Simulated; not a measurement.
# Monolayer Nb2CS2 (M2XT2-hcp type, a generated structure): relaxation and tunnelling images, part 2 of 3

Aim: relax monolayer Nb2CS2 (M2XT2-hcp type, a generated structure), then simulate its STM images at several biases.

DFT PBE+D3(BJ), scalar-relativistic, plane waves, PAW. The steps go on from the part before.

**4. Relaxing the atoms**

Contents of input.yaml:

```yaml
crystal:
  lattice:
    - [3.2046910648, 0.0, 0.0]
    - [-1.6023455324, 2.7753438734, 0.0]
    - [0.0, 0.0, 23.7996327929]
  atoms:
    - { symbol: Nb, position: [0.3333333333, 0.6666666667, 0.5519945061] }
    - { symbol: Nb, position: [0.6666666667, 0.3333333333, 0.4480054955] }
    - { symbol: C, position: [0.0, 0.0, 0.4999999946] }
    - { symbol: S, position: [0.0, 0.0, 0.621842905] }
    - { symbol: S, position: [0.0, 0.0, 0.378157095] }
basis:
  ecutwfc: 420.0
  fft_grid_basis: typed
kpoints:
  mp_grid: { grid: [9, 9, 1] }
hamiltonian:
  xc: pbe
  dispersion: d3bj
  pseudopotentials: { kind: paw }
scf:
  occupations: { method: gaussian, width: 0.05 }
output:
  forces: true
  eigenvalues: true
efield:
  axis: 3
  dipole_correction: true
  ramp_width: 0.04
relax:
  adjacent_minimum: "off"
  f_tol: 0.04
  max_steps: 40
```

The run is started by

```bash
$ dft run input.yaml --threads 1 --pin off --max-ram 2211MiB --backend cpu --events-out ev --progress --plain --runs-dir out
```

The log of the run:

```text
Warning: RAYON_NUM_THREADS=1 ignored (pool sized by the plan → 1); use --threads N
Engine: dft, aarch64-unknown-linux-gnu
Pseudopotentials: kind: paw
Pseudopotential: Nb, paw, valence charge 13, recommended cutoff 420 eV (normal), Nb.paw
Pseudopotential: C, paw, valence charge 4, recommended cutoff 420 eV (normal), C.paw
Pseudopotential: S, paw, valence charge 6, recommended cutoff 420 eV (normal), S.paw
Functional definition: PBE
  parameter kappa = 0.804
  parameter beta = 0.06672455060314922
  exchange = pbe_x(kappa = kappa, mu = beta*pi^2/3)
  correlation = pbe_c(beta = beta)
Crystal: 5 atoms, lattice volume = 211.677 Å³
Basis set: ecut = 420 eV, 4207 PW (Γ), exchange–correlation on 48×48×320 points (8 copies of the dense FFT grid, shifted against one another)
Bands: 26, of which v1, the nominal top of the filled ones, is band 21 counted from 1 (20 counted from 0)
Symmetry: 6 space group operations
k-points: 12 of 81 (time reversal used)
Non-local potential: Nb, projectors of the file, l = 0: 3, l = 1: 2, l = 2: 2, l = 3: 1
Non-local potential: C, projectors of the file, l = 0: 2, l = 1: 2, l = 2: 1
Non-local potential: S, projectors of the file, l = 0: 2, l = 1: 2, l = 2: 2
PAW form: soft (Blöchl's): semilocal exchange-correlation on the pseudo side does not see the compensation charge
PAW one-centre angular grid: Nb, 590 points (default); XC on 64 Gauss nodes
PAW one-centre angular grid: C, 110 points (default); XC on 64 Gauss nodes
PAW one-centre angular grid: S, 110 points (default); XC on 64 Gauss nodes
Initial density: superposition of atomic densities (neutral atoms: chi_scale 0, normalization atom), corrected by the library's trained network
Initial wavefunctions: pseudopotential atomic-orbital guess
Functional: x = pbe(κ = 0.804, μ = 0.2195149727645171), c = pbe(β = 0.06672455060314922)
SCF iter   1: F=—  HF=-11165.940663 eV  |F-HF|=—  |Δ(HF+E_count)|=         —  Δρ=4.31e-3  dr2=2.16e-1  ethr=1.77e-3  p=-0.000 e·Å  D=-2.16e-9 V/Å  ΔV_dip=0.00 eV  dr2_dipole=1.74e-8  V_vac-E_F(+/−)=5.59/5.59 eV  ⟨swp⟩=9.2  Hψ=1891  notcnv=0
efield: sawtooth ramp at fractional position 0.9800 (placed from the atoms, in the widest stretch of the axis that holds none; the zero of the levels goes with the place), width 0.0400; the density the first Hamiltonian is built on has a dipole p = -0.000 e·Å; the dipole correction subtracts the counter field D = -2.16e-9 V/Å, which shifts the + side's vacuum level by +0.00 eV against the − side's; the planar-averaged density in the ramp window peaks in size at 7.3e-6 e/Å³
preconditioner: auto → LDOS  [insulator: Δε(μ)=0.164 eV  Ē_g=7.639 eV  σ=0.050 eV  W_gap=0.68  n_scr=14 (ndim 8)  ℏωp=13.0 eV  f_vac=0.612  D(μ)=1.62/eV (n_scr^D=8)  ε∞_Penn≈3.9  β→1.0]
SCF iter   2: F=—  HF=-11165.959938 eV  |F-HF|=—  |Δ(HF+E_count)|=   1.93e-2  Δρ=5.78e-3  dr2=3.28e-1  ethr=5.15e-4  p=0.000 e·Å  D=5.70e-6 V/Å  ΔV_dip=-0.00 eV  dr2_dipole=1.58e-9  V_vac-E_F(+/−)=5.94/5.94 eV  ⟨swp⟩=3.2  Hψ=602  notcnv=0  defer=10
SCF iter   3: F=—  HF=-11165.925997 eV  |F-HF|=—  |Δ(HF+E_count)|=   3.39e-2  Δρ=2.06e-3  dr2=3.46e-2  ethr=5.15e-4  p=0.000 e·Å  D=1.34e-5 V/Å  ΔV_dip=-0.00 eV  dr2_dipole=1.89e-8  V_vac-E_F(+/−)=5.86/5.86 eV  ⟨swp⟩=2.1  Hψ=405  notcnv=0  defer=10
SCF iter   4: F=—  HF=-11165.924725 eV  |F-HF|=—  |Δ(HF+E_count)|=   1.27e-3  Δρ=5.13e-4  dr2=1.65e-3  ethr=8.24e-5  p=-0.000 e·Å  D=-1.82e-5 V/Å  ΔV_dip=0.00 eV  dr2_dipole=6.65e-8  V_vac-E_F(+/−)=5.82/5.82 eV  ⟨swp⟩=2.0  Hψ=483  notcnv=0  defer=10
SCF iter   5: F=—  HF=-11165.924508 eV  |F-HF|=—  |Δ(HF+E_count)|=   2.17e-4  Δρ=1.46e-4  dr2=1.32e-4  ethr=3.93e-6  p=-0.000 e·Å  D=-2.23e-6 V/Å  ΔV_dip=0.00 eV  dr2_dipole=1.94e-10  V_vac-E_F(+/−)=5.83/5.83 eV  ⟨swp⟩=2.2  Hψ=463  notcnv=0  defer=10
SCF iter   6: F=-11165.924500 eV  HF=-11165.924505 eV  |F-HF|=4.83e-6  |Δ(HF+E_count)|=   3.35e-6  Δρ=5.20e-5  dr2=8.75e-6  ethr=9.52e-8  p=-0.000 e·Å  D=-1.39e-7 V/Å  ΔV_dip=0.00 eV  dr2_dipole=1.43e-12  V_vac-E_F(+/−)=5.83/5.83 eV  ⟨swp⟩=11.3  Hψ=1879  notcnv=0
SCF 1 converged in 6 iterations: F = -11165.924500 eV  dr2 = 8.75e-6
relax step   1: F+E_penalty+E_count = -11165.92449983 eV  Δ(F+E_penalty+E_count) = +0.000e0 eV  max|allowed force component| = 3.387e-2 eV/Å  Δτ_max = 0.0000 Å  (6 SCF iters, dr2 threshold 4.00e-5 eV, accepted)
Initial density: handed on by an earlier stage of this run
Initial wavefunctions: those handed on with the density
iter 1 solved again at ethr=2.08e-8 eV; its pass at ethr=3.10e-3 eV (dr2=8.72e-6 eV) is discarded
SCF iter   1: F=—  HF=-11165.924553 eV  |F-HF|=—  |Δ(HF+E_count)|=         —  Δρ=5.20e-5  dr2=8.72e-6  ethr=2.08e-8  p=-0.000 e·Å  D=-1.39e-7 V/Å  ΔV_dip=0.00 eV  dr2_dipole=1.46e-12  V_vac-E_F(+/−)=5.83/5.83 eV  ⟨swp⟩=1.0  Hψ=912  notcnv=0
efield: sawtooth ramp at fractional position 0.9800 (handed on by an earlier solve), width 0.0400; the density the first Hamiltonian is built on has a dipole p = -0.000 e·Å; the dipole correction subtracts the counter field D = -1.39e-7 V/Å, which shifts the + side's vacuum level by +0.00 eV against the − side's; the planar-averaged density in the ramp window peaks in size at 8.8e-7 e/Å³
preconditioner: auto → LDOS  [insulator: Δε(μ)=0.153 eV  Ē_g=7.585 eV  σ=0.050 eV  W_gap=0.78  n_scr=14 (ndim 8)  ℏωp=13.0 eV  f_vac=0.614  D(μ)=1.95/eV (n_scr^D=8)  ε∞_Penn≈3.9  β→1.0]
SCF iter   2: F=—  HF=-11165.924507 eV  |F-HF|=—  |Δ(HF+E_count)|=   4.65e-5  Δρ=4.68e-5  dr2=1.04e-5  ethr=2.08e-8  p=-0.000 e·Å  D=-4.50e-7 V/Å  ΔV_dip=0.00 eV  dr2_dipole=1.19e-12  V_vac-E_F(+/−)=5.83/5.83 eV  ⟨swp⟩=2.0  Hψ=532  notcnv=0
SCF iter   3: F=—  HF=-11165.924505 eV  |F-HF|=—  |Δ(HF+E_count)|=   1.55e-6  Δρ=6.76e-6  dr2=2.00e-7  ethr=2.08e-8  p=-0.000 e·Å  D=-8.15e-8 V/Å  ΔV_dip=0.00 eV  dr2_dipole=2.93e-13  V_vac-E_F(+/−)=5.83/5.83 eV  ⟨swp⟩=2.0  Hψ=532  notcnv=0
SCF iter   4: F=-11165.924505 eV  HF=-11165.924505 eV  |F-HF|=1.34e-8  |Δ(HF+E_count)|=  2.46e-10  Δρ=2.67e-6  dr2=1.79e-8  ethr=2.38e-10  p=-0.000 e·Å  D=-3.05e-11 V/Å  ΔV_dip=0.00 eV  dr2_dipole=9.84e-15  V_vac-E_F(+/−)=5.83/5.83 eV  ⟨swp⟩=7.9  Hψ=1567  notcnv=0
SCF 2 converged in 4 iterations: F = -11165.924505 eV  dr2 = 1.79e-8
relax step   2: F+E_penalty+E_count = -11165.92450509 eV  Δ(F+E_penalty+E_count) = -5.262e-6 eV  max|allowed force component| = 3.393e-2 eV/Å  Δτ_max = 0.0000 Å  (4 SCF iters, accepted)
SCF converged after 4 iterations
Free energy (F): -11165.924505 eV
Harris-Foulkes:  -11165.924505 eV  (|F-HF|=1.34e-8)
Internal energy: -11165.922064 eV  (E = F + TS)
E sigma→0 (E₀):  -11165.923284 eV
Entropy (-TS):   -0.002442 eV (-0.488 meV/atom)
Fermi energy:    0.923616 eV
Dipole field:    D = -0.000000 V/Å  (p = -0.000000 e·Å, saw-weighted, corrected)
Work function:   Φ+ = 5.8294 eV   Φ− = 5.8294 eV
Levels:          The Fermi level and band energies are counted from a zero that moves with the ramp; work functions are not
--- Per-component energies (eV) ---
  E_band       = -695.889133
  E_kinetic    = 1094.234251
  E_local      = -39152.188177  (includes V_loc(G=0)·N_el)
  E_nonlocal   = 319.292832
  E_hartree    = 18967.977721
  E_xc         = -596.053061
  E_vxc        = -663.970198  (∫ρ·V_xc dr)
  E_paw        = -7444.830052  (= ΣΔE_a)
  E_vpaw       = -229.217927  (= ΣTr[D̂ρ^β])
  E_aug_tail   = 0.000021  (compensation charges beyond the density's cutoff)
  E_efield     = 0.000000  (sawtooth field / dipole correction)
  E_vefield    = 0.000000  (∫n·V_field dr)
  E_ewald      = 15647.537511
  E_disp       = -1.893108  (pairwise vdW)
  E_smearing   = -0.002442  (= −TS)
  E_closure    = 0.000000  (closes the sum)
  Σ components = -11165.924505   (vs F -11165.924505, Δ=0.00e0)
--- Forces (eV/Å), atoms counted from 1 ---
  atom   1  Nb    -0.00000000     0.00000000    -0.01231753
  atom   2  Nb     0.00000000    -0.00000000     0.01231536
  atom   3  C      0.00000000     0.00000000     0.00000162
  atom   4  S      0.00000000     0.00000000     0.03392879
  atom   5  S     -0.00000000    -0.00000000    -0.03392860
  max |Σ_I F_I| component: 3.57e-7 eV/Å
--- Band table (eV; the first three rows and the last of 12) ---
  k-point 0: bands = ["-54.3950", "-54.3247", "-30.7797", "-30.2900", "-30.2470", "-30.2470", "-30.1888", "-30.1888", "-12.9044", "-12.5021", "-10.1602", "-5.5495", "-2.9888", "-2.9888", "-2.5978", "-1.1740", "-1.1740", "-0.7354", "-0.1437", "-0.1437", "0.7010", "1.5656", "1.5656", "3.1993", "3.1993", "3.8413"]
  k-point 1: bands = ["-54.3861", "-54.3196", "-30.7598", "-30.3525", "-30.2688", "-30.2598", "-30.2424", "-30.1968", "-12.7190", "-12.3739", "-10.1292", "-5.2992", "-3.3093", "-2.8824", "-2.6800", "-1.7093", "-1.1192", "-0.7811", "-0.4505", "-0.4150", "0.7986", "1.2271", "1.7907", "2.8618", "3.2770", "4.1919"]
  k-point 2: bands = ["-54.3632", "-54.3072", "-30.7182", "-30.5191", "-30.3893", "-30.3196", "-30.2568", "-30.2210", "-12.2327", "-12.0302", "-10.0698", "-4.7564", "-3.8486", "-2.9995", "-2.7715", "-2.4675", "-1.5996", "-1.0775", "-0.6771", "-0.5564", "-0.0062", "1.2753", "2.1365", "3.0574", "3.5431", "4.2080"]
  k-point 11: bands = ["-54.2924", "-54.2924", "-30.7320", "-30.6568", "-30.6568", "-30.5413", "-30.3223", "-30.3223", "-10.9875", "-10.9724", "-9.8386", "-4.5772", "-4.5772", "-3.3916", "-3.3916", "-3.3606", "-2.2466", "-2.2466", "-2.1034", "-0.9148", "0.9568", "0.9568", "3.1594", "3.1594", "4.4184", "5.1789"]
--- Relaxed structure (2 steps of the walk, 2 accepted, 0 SCFs on fresh bases) ---
  F+E_penalty+E_count = -11165.92450509 eV   max|allowed force component| = 3.393e-2 eV/Å
  atoms:
    - { symbol: Nb, position: [0.3333333333333333, 0.6666666666666667, 0.5519945060999999] }
    - { symbol: Nb, position: [0.6666666666666667, 0.33333333333333326, 0.4480054955] }
    - { symbol: C, position: [0.0, 0.0, 0.49999999459999994] }
    - { symbol: S, position: [0.0, 0.0, 0.6218429049999998] }
    - { symbol: S, position: [0.0, 0.0, 0.37815709499999994] }
```

Wall time 22 s (1 thread of Arm Neoverse N1, shared host); peak memory 0.4 GiB.

Relaxation path:

| step | E - E(step 1) (eV/cell) | largest force component (eV/Å) |
| --- | --- | --- |
| 1 | 0.0000 | 0.0339 |
| 2 | 0.0000 | 0.0339 |

Step 1 is the start.

From the log: work function 5.83 eV.

[end of part 2 of 3]
